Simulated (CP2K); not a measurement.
**PM6 run of HfH4O4 (SMILES O[Hf](O)(O)O)**

What is the vertical ionisation energy of HfH4O4 at PM6? 

Program for the calculation: CP2K 2026.2.

2 further runs of the same task are left out: 2 set aside as unsound or not needed. Runs told in other sessions of the task aren't counted.

**1. Starting point**

HfH4O4: 9 atoms, total charge 0, spin state singlet. SMILES: `O[Hf](O)(O)O`. Geometry: relaxed at PBE0-D4/def2-TZVP. This is one conformer, not always the lowest.

Bond lengths: O1–Hf2 1.935 Å, Hf2–O3 1.935 Å, Hf2–O4 1.935 Å, Hf2–O5 1.935 Å, O1–H6 0.951 Å, O3–H7 0.951 Å, O4–H8 0.951 Å, O5–H9 0.951 Å. Angles: O1–Hf2–O3 109.7°, O1–Hf2–O4 109.3°, O1–Hf2–O5 109.3°, O3–Hf2–O4 109.3°, O3–Hf2–O5 109.3°, O4–Hf2–O5 109.7°, Hf2–O1–H6 155.7°, Hf2–O3–H7 155.6°, Hf2–O4–H8 155.7°, Hf2–O5–H9 155.6°.

**2. A single-point energy at PM6**

File gas.inp:

```
&FORCE_EVAL
  METHOD Quickstep
  &DFT
    CHARGE 0
    MULTIPLICITY 1
    &QS
      METHOD PM6
      EPS_DEFAULT 1.0E-10
      &SE
        &COULOMB
          CUTOFF [angstrom] 50
          RC_RANGE [angstrom] 0
        &END
        &EXCHANGE
          CUTOFF [angstrom] 50
          RC_RANGE [angstrom] 0
        &END
      &END
    &END
    &POISSON
      PERIODIC NONE
      POISSON_SOLVER ANALYTIC
    &END
    &SCF
      SCF_GUESS ATOMIC
      EPS_SCF 1.0E-06
      MAX_SCF 100
      &DIAGONALIZATION
        ALGORITHM STANDARD
      &END
      &MIXING
        METHOD DIRECT_P_MIXING
        ALPHA 0.4
      &END
    &END
    &PRINT
      &MOMENTS
        PERIODIC F
        REFERENCE COM
        MAX_MOMENT 1
      &END
      &MO ON
        ENERGIES T
        OCCUPATION_NUMBERS T
        NDIGITS 6
        &EACH
          QS_SCF 0
        &END
        ADD_LAST NUMERIC
      &END
      &HIRSHFELD OFF
      &END
    &END
  &END
  &SUBSYS
    &CELL
      ABC [angstrom] 20.4 20.5 19.9
      PERIODIC NONE
    &END
    &COORD
      O      9.302650    10.679730    11.044900
      Hf     9.768100    10.586470     9.169200
      O     11.650410    10.973140     8.943330
      O      9.394820     8.808370     8.503880
      O      8.724510    11.884650     8.184670
      H      9.118130    10.331020    11.910070
      H     12.405330    11.515130     8.742030
      H      9.554550     8.024460     7.989930
      H      7.994670    12.475540     8.035160
    &END
  &END
&END

&GLOBAL
  PROJECT_NAME gas
  RUN_TYPE ENERGY
  PRINT_LEVEL MEDIUM
&END
```

Run with:

```console
OMP_NUM_THREADS=1 cp2k.psmp -i gas.inp > gas.out 2>&1
```

Output:

```text
CP2K| version string:                                       CP2K version 2026.2
[...]
 GLOBAL| Method name                                                        CP2K
[...]
 GLOBAL| Run type                                                         ENERGY
[...]
                             - Atoms:                                          9
[...]
                             - Spherical basis functions:                     29
[...]
 Number of electrons:                                                         32
[...]
     1 P_Mix/Diag. 0.40E+00    0.0     1.26380318       -40.4945338691 -4.05E+01
[...]
    16 DIIS/Diag.  0.53E-07    0.0     0.00000010       -47.5075021976 -9.52E-13
  *** SCF run converged in    16 steps ***
  Core-core repulsion energy [eV]:                           1973.23239307481163
  Core Hamiltonian energy [eV]:                             -2187.61233333569226
  Two-electron integral energy [eV]:                        -2156.72987620751428
  Electronic energy [eV]:                                   -3265.97727143944940
  Total energy [eV]:                                        -1292.74487836463800
  Atomic reference energy [eV]:                              1280.31098723817377
  Heat of formation [kcal/mol]:                              -286.73236377620316
[...]
 SE_DIPOLE| Moment [Debye]         -0.00055590      -0.00066975      -0.00078322
 SE_DIPOLE| Derivative [a.u.]       0.00000000       0.00000000       0.00000000
 ENERGY| Total FORCE_EVAL ( QS ) energy [hartree]            -47.507502197583555
[...]
```

Wall time 0.26 s (1 thread of Arm Neoverse V1, shared host).

**3. The doublet cation**

File qs.inp:

```
&GLOBAL
   PROJECT_NAME qs
   RUN_TYPE ENERGY
   PRINT_LEVEL MEDIUM
&END GLOBAL

&FORCE_EVAL
   METHOD QS
   &DFT
      CHARGE 1
      MULTIPLICITY 2
      SPIN_POLARIZED T
      &QS
         METHOD PM6
         EPS_DEFAULT 1.0E-10
         &SE
            &COULOMB
               CUTOFF [angstrom] 50
               RC_RANGE [angstrom] 0
            &END COULOMB
            &EXCHANGE
               CUTOFF [angstrom] 50
               RC_RANGE [angstrom] 0
            &END EXCHANGE
         &END SE
      &END QS
      &POISSON
         PERIODIC NONE
         POISSON_SOLVER ANALYTIC
      &END POISSON
      &SCF
         SCF_GUESS ATOMIC
         EPS_SCF 1.0E-06
         MAX_SCF 100
         &DIAGONALIZATION
            ALGORITHM STANDARD
         &END DIAGONALIZATION
         &MIXING
            METHOD DIRECT_P_MIXING
            ALPHA 0.4
         &END MIXING
      &END SCF
      &PRINT
         &MOMENTS
            PERIODIC F
            REFERENCE COM
            MAX_MOMENT 1
         &END MOMENTS
         &MO ON
            ENERGIES T
            OCCUPATION_NUMBERS T
            NDIGITS 6
            &EACH
               QS_SCF 0
            &END EACH
            ADD_LAST NUMERIC
         &END MO
         &HIRSHFELD OFF
         &END HIRSHFELD
      &END PRINT
   &END DFT
   &SUBSYS
      &CELL
         ABC 20.4 20.5 19.9
         PERIODIC NONE
      &END CELL
      &COORD
         O      9.302650    10.679730    11.044900
         Hf     9.768100    10.586470     9.169200
         O     11.650410    10.973140     8.943330
         O      9.394820     8.808370     8.503880
         O      8.724510    11.884650     8.184670
         H      9.118130    10.331020    11.910070
         H     12.405330    11.515130     8.742030
         H      9.554550     8.024460     7.989930
         H      7.994670    12.475540     8.035160
      &END COORD
   &END SUBSYS
&END FORCE_EVAL
```

Run with:

```console
OMP_NUM_THREADS=1 cp2k.psmp -i qs.inp > qs.out 2>&1
```

Output:

```text
CP2K| version string:                                       CP2K version 2026.2
[...]
 GLOBAL| Method name                                                        CP2K
[...]
 GLOBAL| Run type                                                         ENERGY
[...]
                             - Atoms:                                          9
[...]
                             - Spherical basis functions:                     29
[...]
 Number of electrons:                                                         16
[...]
     1 P_Mix/Diag. 0.40E+00    0.0     0.68360354       -40.0465498552 -4.00E+01
[...]
    36 DIIS/Diag.  0.21E-06    0.0     0.00000077       -47.1232972910 -4.94E-12
  *** SCF run converged in    36 steps ***
  Core-core repulsion energy [eV]:                           1973.23239307481163
  Core Hamiltonian energy [eV]:                             -2133.87421000827726
  Two-electron integral energy [eV]:                        -2243.29662847792815
  Electronic energy [eV]:                                   -3255.52252424724156
  Total energy [eV]:                                        -1282.29013117242971
  Atomic reference energy [eV]:                              1280.31098723817377
  Heat of formation [kcal/mol]:                               -45.64014697818374
[...]
 SE_DIPOLE| Moment [Debye]         -1.84956480      -0.62609732      -2.15462156
 SE_DIPOLE| Derivative [a.u.]       0.00000000       0.00000000       0.00000000
 ENERGY| Total FORCE_EVAL ( QS ) energy [hartree]            -47.123297291015042
[...]
```

Wall time 0.34 s (1 thread of Arm Neoverse V1, shared host).

**4. Results**

Level: PM6.

| quantity | value |
| --- | --- |
| singlet HfH4O4: total energy | -47.50750 Eh |
| singlet HfH4O4: dipole moment | 0.00 D |
| singlet HfH4O4: HOMO energy | -11.07 eV |
| singlet HfH4O4: heat of formation | -286.7 kcal/mol |
| doublet cation: total energy | -47.12330 Eh |
| doublet cation: HOMO energy (highest over α and β) | -15.60 eV |
| doublet cation: heat of formation | -45.6 kcal/mol |
| vertical ionisation energy (to the doublet cation) | 10.455 eV |

In words: The vertical ionisation energy comes to 10.45 eV (1009 kJ/mol).
